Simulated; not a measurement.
# MnCuO2: the cost of one run

Computed with an electronic-structure code (DFT LDA+U (U_eff = 8 eV on Cu d, Mn d), plane waves, PAW, unless a step's input says otherwise).

A COD entry behind a cell of this session may itself be a prediction, so a difference from it is no test against experiment.

1 further run of the same task is left out (it didn't finish).

## 1. The starting structure

Symmetry: C2/m, No. 12, monoclinic system. The conventional cell has a = 5.530 Å, b = 2.884 Å, c = 5.898 Å, α = 90.00°, β = 104.60°, γ = 90.00°. Around Mn (site symmetry 2/m) lie 6 O at 1.79 to 2.24 Å. Cu (site symmetry 2/m) has 2 O at 2.04 Å as nearest neighbours. O (site symmetry m) is surrounded by 3 Mn at 1.79 to 2.24 Å and 1 Cu at 2.04 Å.

Coordinates:

```cif
data_structure
_symmetry_space_group_name_H-M 'P 1'
_symmetry_Int_Tables_number 1
_cell_length_a 3.1184
_cell_length_b 3.1184
_cell_length_c 5.8980
_cell_angle_alpha 102.915
_cell_angle_beta 102.915
_cell_angle_gamma 55.086
_cell_volume 45.51
loop_
_atom_site_label
_atom_site_type_symbol
_atom_site_fract_x
_atom_site_fract_y
_atom_site_fract_z
_atom_site_occupancy
Mn1 Mn 0.00000 0.00000 0.00000 1
Cu1 Cu 0.50000 0.50000 0.50000 1
O1 O 0.41600 0.41600 0.14300 1
O2 O 0.58400 0.58400 0.85700 1
```

Magnetic order typed: opposed in the cell.

## 2. From atoms, symmetry kept, no search

The input, input.yaml:

```yaml
crystal:
  lattice:
    - [2.76500025, -1.44200013, 0.0]
    - [2.76500025, 1.44200013, 0.0]
    - [-1.48671013, 0.0, 5.70755052]
  atoms:
    - { symbol: Mn, position: [0.0, 0.0, 0.0], spin: 5.0, spin_axis: [0.707107, 0.707107, 0.0] }
    - { symbol: Cu, position: [0.5, 0.5, 0.5], spin: 1.0, spin_axis: [-0.707107, -0.707107, 0.0] }
    - { symbol: O, position: [0.416, 0.416, 0.143] }
    - { symbol: O, position: [0.584, 0.584, 0.857] }
basis:
  ecutwfc: 420
  ecutrho_ratio: 4
kpoints:
  mp_grid: { grid: [7, 7, 4] }
hamiltonian:
  xc: lda
  hubbard:
    sites: [{ site: 0, l: d, u_eff: 8.0 }, { site: 1, l: d, u_eff: 8.0 }]
scf:
  occupations: { method: gaussian, width: 0.05 }
  lower_state_search: "off"
  max_iter: 150
output:
  forces: true
  stress: true
  eigenvalues: true
  populations: true
  hubbard: { sites: [{ site: 0, l: d }, { site: 1, l: d }] }
magnetization:
  noncollinear: true
  spin_orbit: true
```

This run includes spin–orbit coupling.

Command:

```sh
$ dft run input.yaml --threads 4 --pin off --max-ram 6144MiB --backend cpu --events-out ev --progress --plain --runs-dir out
```

What time and memory should one allow on 4 threads of Arm Neoverse V1, shared host?

About 71 s, with a peak of 1.2 GiB.
